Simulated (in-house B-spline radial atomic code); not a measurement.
**B²⁺: excited configurations**

Aim: the energies of several excited configurations of B²⁺ above a reference configuration, each from its own self-consistent run.

Program: in-house B-spline radial atomic code version 1. Level of theory: non-relativistic AM05, spin-polarised, spherical fractional occupations, point nucleus, basis-set limit. These are calculated values, not measurements, unless marked.

### Step 1. The system

```
element       : boron (Z = 5)
charge        : +2
electrons     : 3
configuration : [He] 2s1
Hamiltonian   : non-relativistic
nucleus       : point
```

Outer shells as boxes (Hund's rule):

[He] 2s1
```
[He] core
2s [↑ ]
```

Where spins are not typed, each open shell is filled with up spins first.

### Step 2. The reference configuration

Settings of the run:

```ini
Z = 5
electrons = 3.0
configuration = [He] 2s1
hamiltonian = nr
method = am05
spin_polarised = True
```

From the run's result record (rounded, not every field):

```text
status: converged
scf [iteration, energy, orbital gradient]:
  - [1, -22.8236849157, 0.197]
  - [2, -23.1989923216, 0.0235]
  - [3, -23.2042836066, 0.0102]
  - [4, -23.2053050403, 0.00445]
  - [5, -23.2055418926, 0.000589]
  - [6, -23.205545952, 4.91e-06]
  - [7, -23.2055459521, 1.4e-07]
  - [8, -23.2055459521, 2.15e-09]
energy [hartree]: {"total": -23.2055459521, "kinetic": 23.0950048145, "nuclear": -50.8156866396, "coulomb": 7.55153184222, "xc": -3.03639596922}
orbitals [hartree, bohr; first row names the columns]:
  - ["name", "occ", "eps", "<r>", "<r^2>", "<1/r>", "r_max", "density_at_nucleus"]
  - ["1s up", 1.0, -7.69497, 0.32971, 0.14749, 4.6422, 0.21143, 34.243]
  - ["1s down", 1.0, -7.6713723, 0.32966, 0.14724, 4.6387, 0.21174, 34.162]
  - ["2s up", 1.0, -1.190056, 1.6288, 3.1028, 0.88221, 1.3728, 2.3866]
sum_r [bohr^k]: {"-1": 10.16314, "1": 2.288141, "2": 3.397503}
density_at_nucleus [bohr^-3]: 70.79143
spin_density_at_nucleus [bohr^-3]: 2.467555
mass_velocity [hartree]: -0.0360615
darwin [hartree]: 0.02960747
```

Wall time 0.14 s (1 thread, shared host).

### Step 3. Run with [He] 3s1

Settings of the run:

```ini
Z = 5
electrons = 3.0
configuration = [He] 3s1
hamiltonian = nr
method = am05
spin_polarised = True
```

Result record:

```text
status: converged
scf [iteration, energy, orbital gradient]:
  - [1, -21.9950731134, 0.203]
  - [2, -22.4001074193, 0.0245]
  - [3, -22.4044850609, 0.0109]
  - [4, -22.4053685142, 0.00481]
  - [5, -22.4055877381, 0.000563]
  - [6, -22.4055899668, 2.06e-05]
  - [7, -22.4055899682, 2.24e-06]
  - [8, -22.4055899682, 2.79e-07]
  - [9, -22.4055899682, 1.68e-08]
energy [hartree]: {"total": -22.4055899682, "kinetic": 22.3015065694, "nuclear": -48.4074242436, "coulomb": 6.55580165356, "xc": -2.85547394765}
orbitals [hartree, bohr; first row names the columns]:
  - ["name", "occ", "eps", "<r>"]
  - ["1s up", 1.0, -8.0960347, 0.32851]
  - ["1s down", 1.0, -8.0882346, 0.32835]
  - ["3s up", 1.0, -0.50855379, 3.8564]
sum_r [bohr^k]: {"-1": 9.681485, "1": 4.513268, "2": 17.12435}
energy_minus_base [hartree]: 0.799955984
```

It took 0.03 s on 1 thread, shared host.

energy_minus_base is the energy less that of the reference run.

### Step 4. Run with [He] 2p1

Settings of the run:

```ini
Z = 5
electrons = 3.0
configuration = [He] 2p1
hamiltonian = nr
method = am05
spin_polarised = True
```

Result record:

```text
status: converged
scf [iteration, energy, orbital gradient]:
  - [1, -22.5789807344, 0.201]
  - [2, -22.975528564, 0.027]
  - [3, -22.9826122378, 0.0115]
  - [4, -22.9839125953, 0.00489]
  - [5, -22.984195954, 0.000778]
  - [6, -22.9842023846, 4.45e-06]
  - [7, -22.9842023849, 2.91e-07]
  - [8, -22.9842023849, 1.12e-08]
energy [hartree]: {"total": -22.9842023849, "kinetic": 22.8732318714, "nuclear": -50.4407096174, "coulomb": 7.59821934552, "xc": -3.0149439844}
orbitals [hartree, bohr; first row names the columns]:
  - ["name", "occ", "eps", "<r>"]
  - ["1s up", 1.0, -7.6740992, 0.33035]
  - ["1s down", 1.0, -7.6544644, 0.32892]
  - ["2p up", 1.0, -0.95521411, 1.586]
sum_r [bohr^k]: {"-1": 10.08814, "1": 2.245268, "2": 3.346937}
energy_minus_base [hartree]: 0.221343567
```

It took 0.07 s on 1 thread, shared host.

Radial density 4πr²n(r) and outer radial functions P(r) = rR(r):

```csv
r (bohr),4πr²n,1s down,2p up
0.0160,0.1879,0.3069,0.0012
0.0218,0.3292,0.4062,0.0023
0.0296,0.5616,0.5306,0.0041
0.0403,0.9360,0.6850,0.0074
0.0548,1.499,0.8669,0.0133
0.0745,2.282,1.0694,0.0234
0.101,3.236,1.2733,0.0404
0.138,4.221,1.4537,0.0693
0.188,4.858,1.5581,0.1152
0.255,4.769,1.5401,0.1837
0.347,3.816,1.3674,0.2821
0.473,2.378,1.0503,0.4111
0.643,1.210,0.6686,0.5578
0.875,0.7041,0.3302,0.6950
1.19,0.6234,0.1168,0.7716
1.62,0.5274,0.0262,0.7252
2.20,0.2922,0.0032,0.5406
3.00,0.08528,0.0002,0.2920
4.08,0.01097,0.0000,0.1047
5.55,0.0004683,0.0000,0.0216
```

Clear maxima of the radial density (full grid of the record): 0.22 bohr.

### Step 5. Configuration [He] 3d1

Settings of the run:

```ini
Z = 5
electrons = 3.0
configuration = [He] 3d1
hamiltonian = nr
method = am05
spin_polarised = True
```

Result record:

```text
status: converged
scf [iteration, energy, orbital gradient]:
  - [1, -21.895944956, 0.205]
  - [2, -22.3103290491, 0.0248]
  - [3, -22.3153532692, 0.0109]
  - [4, -22.3163458681, 0.00482]
  - [5, -22.3165828965, 0.000578]
  - [6, -22.3165863984, 1.53e-06]
  - [7, -22.3165863987, 1.24e-07]
  - [8, -22.3165863987, 6.99e-09]
energy [hartree]: {"total": -22.3165863987, "kinetic": 22.2132140545, "nuclear": -48.2403418248, "coulomb": 6.54918500705, "xc": -2.83864363542}
orbitals [hartree, bohr; first row names the columns]:
  - ["name", "occ", "eps", "<r>"]
  - ["1s up", 1.0, -8.0981542, 0.3279]
  - ["1s down", 1.0, -8.0979778, 0.32791]
  - ["3d up", 1.0, -0.41140061, 3.4846]
sum_r [bohr^k]: {"-1": 9.648068, "1": 4.1404, "2": 14.1042}
energy_minus_base [hartree]: 0.888959553
```

Wall time 0.03 s (1 thread, shared host).

### Step 6. Run with [He] 3p1

Settings of the run:

```ini
Z = 5
electrons = 3.0
configuration = [He] 3p1
hamiltonian = nr
method = am05
spin_polarised = True
```

Result record:

```text
status: converged
scf [iteration, energy, orbital gradient]:
  - [1, -21.9340694299, 0.204]
  - [2, -22.3459004567, 0.0254]
  - [3, -22.350427089, 0.0113]
  - [4, -22.3513494702, 0.00501]
  - [5, -22.3515816295, 0.000598]
  - [6, -22.3515836136, 1.98e-05]
  - [7, -22.3515836064, 3.44e-06]
  - [8, -22.3515836065, 1.01e-07]
  - [9, -22.3515836065, 1.49e-08]
energy [hartree]: {"total": -22.3515836065, "kinetic": 22.2470327065, "nuclear": -48.3138013878, "coulomb": 6.56731755247, "xc": -2.85213247765}
orbitals [hartree, bohr; first row names the columns]:
  - ["name", "occ", "eps", "<r>"]
  - ["1s up", 1.0, -8.0900935, 0.3287]
  - ["1s down", 1.0, -8.0821987, 0.32819]
  - ["3p up", 1.0, -0.45460489, 3.9166]
sum_r [bohr^k]: {"-1": 9.66276, "1": 4.573496, "2": 17.90482}
energy_minus_base [hartree]: 0.853962346
```

Run time: 0.03 s. Hardware: 1 thread, shared host.

### Step 7. 1s2 2p0,1

In configurations, two counts after a shell (as in p1,2) give the electrons with spin up and with spin down.

Settings of the run:

```ini
Z = 5
electrons = 3.0
configuration = 1s2 2p0,1
hamiltonian = nr
method = am05
spin_polarised = True
```

Result record:

```text
status: converged
scf [iteration, energy, orbital gradient]:
  - [1, -22.5789807344, 0.201]
  - [2, -22.975528564, 0.027]
  - [3, -22.9826122378, 0.0115]
  - [4, -22.9839125953, 0.00489]
  - [5, -22.984195954, 0.000778]
  - [6, -22.9842023846, 4.45e-06]
  - [7, -22.9842023849, 2.91e-07]
  - [8, -22.9842023849, 1.12e-08]
energy [hartree]: {"total": -22.9842023849, "kinetic": 22.8732318714, "nuclear": -50.4407096174, "coulomb": 7.59821934552, "xc": -3.0149439844}
orbitals [hartree, bohr; first row names the columns]:
  - ["name", "occ", "eps", "<r>"]
  - ["1s up", 1.0, -7.6544644, 0.32892]
  - ["1s down", 1.0, -7.6740992, 0.33035]
  - ["2p down", 1.0, -0.95521411, 1.586]
sum_r [bohr^k]: {"-1": 10.08814, "1": 2.245268, "2": 3.346937}
energy_minus_base [hartree]: 0.221343567
```

Run time: 0.03 s. Hardware: 1 thread, shared host.

### Step 8. Run with 1s2 3d0,1

Settings of the run:

```ini
Z = 5
electrons = 3.0
configuration = 1s2 3d0,1
hamiltonian = nr
method = am05
spin_polarised = True
```

Result record:

```text
status: converged
scf [iteration, energy, orbital gradient]:
  - [1, -21.895944956, 0.205]
  - [2, -22.3103290491, 0.0248]
  - [3, -22.3153532692, 0.0109]
  - [4, -22.3163458681, 0.00482]
  - [5, -22.3165828965, 0.000578]
  - [6, -22.3165863984, 1.53e-06]
  - [7, -22.3165863987, 1.24e-07]
  - [8, -22.3165863987, 6.99e-09]
energy [hartree]: {"total": -22.3165863987, "kinetic": 22.2132140545, "nuclear": -48.2403418248, "coulomb": 6.54918500705, "xc": -2.83864363542}
orbitals [hartree, bohr; first row names the columns]:
  - ["name", "occ", "eps", "<r>"]
  - ["1s up", 1.0, -8.0979778, 0.32791]
  - ["1s down", 1.0, -8.0981542, 0.3279]
  - ["3d down", 1.0, -0.41140061, 3.4846]
sum_r [bohr^k]: {"-1": 9.648068, "1": 4.1404, "2": 14.1042}
energy_minus_base [hartree]: 0.888959553
```

It took 0.03 s on 1 thread, shared host.

### Step 9. Configuration 1s2 3s1,0

Settings of the run:

```ini
Z = 5
electrons = 3.0
configuration = 1s2 3s1,0
hamiltonian = nr
method = am05
spin_polarised = True
```

Result record:

```text
status: converged
scf [iteration, energy, orbital gradient]:
  - [1, -21.9950731134, 0.203]
  - [2, -22.4001074193, 0.0245]
  - [3, -22.4044850609, 0.0109]
  - [4, -22.4053685142, 0.00481]
  - [5, -22.4055877381, 0.000563]
  - [6, -22.4055899668, 2.06e-05]
  - [7, -22.4055899682, 2.24e-06]
  - [8, -22.4055899682, 2.79e-07]
  - [9, -22.4055899682, 1.68e-08]
energy [hartree]: {"total": -22.4055899682, "kinetic": 22.3015065694, "nuclear": -48.4074242436, "coulomb": 6.55580165356, "xc": -2.85547394765}
orbitals [hartree, bohr; first row names the columns]:
  - ["name", "occ", "eps", "<r>"]
  - ["1s up", 1.0, -8.0960347, 0.32851]
  - ["1s down", 1.0, -8.0882346, 0.32835]
  - ["3s up", 1.0, -0.50855379, 3.8564]
sum_r [bohr^k]: {"-1": 9.681485, "1": 4.513268, "2": 17.12435}
energy_minus_base [hartree]: 0.799955984
```

Wall time 0.03 s (1 thread, shared host).

### Step 10. 1s2 3p1,0

Settings of the run:

```ini
Z = 5
electrons = 3.0
configuration = 1s2 3p1,0
hamiltonian = nr
method = am05
spin_polarised = True
```

Result record:

```text
status: converged
scf [iteration, energy, orbital gradient]:
  - [1, -21.9340694299, 0.204]
  - [2, -22.3459004567, 0.0254]
  - [3, -22.350427089, 0.0113]
  - [4, -22.3513494702, 0.00501]
  - [5, -22.3515816295, 0.000598]
  - [6, -22.3515836136, 1.98e-05]
  - [7, -22.3515836064, 3.44e-06]
  - [8, -22.3515836065, 1.01e-07]
  - [9, -22.3515836065, 1.49e-08]
energy [hartree]: {"total": -22.3515836065, "kinetic": 22.2470327065, "nuclear": -48.3138013878, "coulomb": 6.56731755247, "xc": -2.85213247765}
orbitals [hartree, bohr; first row names the columns]:
  - ["name", "occ", "eps", "<r>"]
  - ["1s up", 1.0, -8.0900935, 0.3287]
  - ["1s down", 1.0, -8.0821987, 0.32819]
  - ["3p up", 1.0, -0.45460489, 3.9166]
sum_r [bohr^k]: {"-1": 9.66276, "1": 4.573496, "2": 17.90482}
energy_minus_base [hartree]: 0.853962346
```

It took 0.03 s on 1 thread, shared host.

### Step 11. Energies above the reference

| net move | configuration | 2|M_S|+1 | energy above the reference (eV) | largest <r> (bohr) |
| --- | --- | --- | --- | --- |
| 2s → 2p | [He] 2p1 | 2 | 6.023 | 1.59 |
| 2s → 2p, spins typed | 1s2 2p0,1 | 2 | 6.023 | 1.59 |
| 2s → 3s | [He] 3s1 | 2 | 21.768 | 3.86 |
| 2s → 3s, spins typed | 1s2 3s1,0 | 2 | 21.768 | 3.86 |
| 2s → 3p | [He] 3p1 | 2 | 23.237 | 3.92 |
| 2s → 3p, spins typed | 1s2 3p1,0 | 2 | 23.237 | 3.92 |
| 2s → 3d | [He] 3d1 | 2 | 24.190 | 3.48 |
| 2s → 3d, spins typed | 1s2 3d0,1 | 2 | 24.190 | 3.48 |

These are spherical averages at the typed spins, not spectroscopic levels.
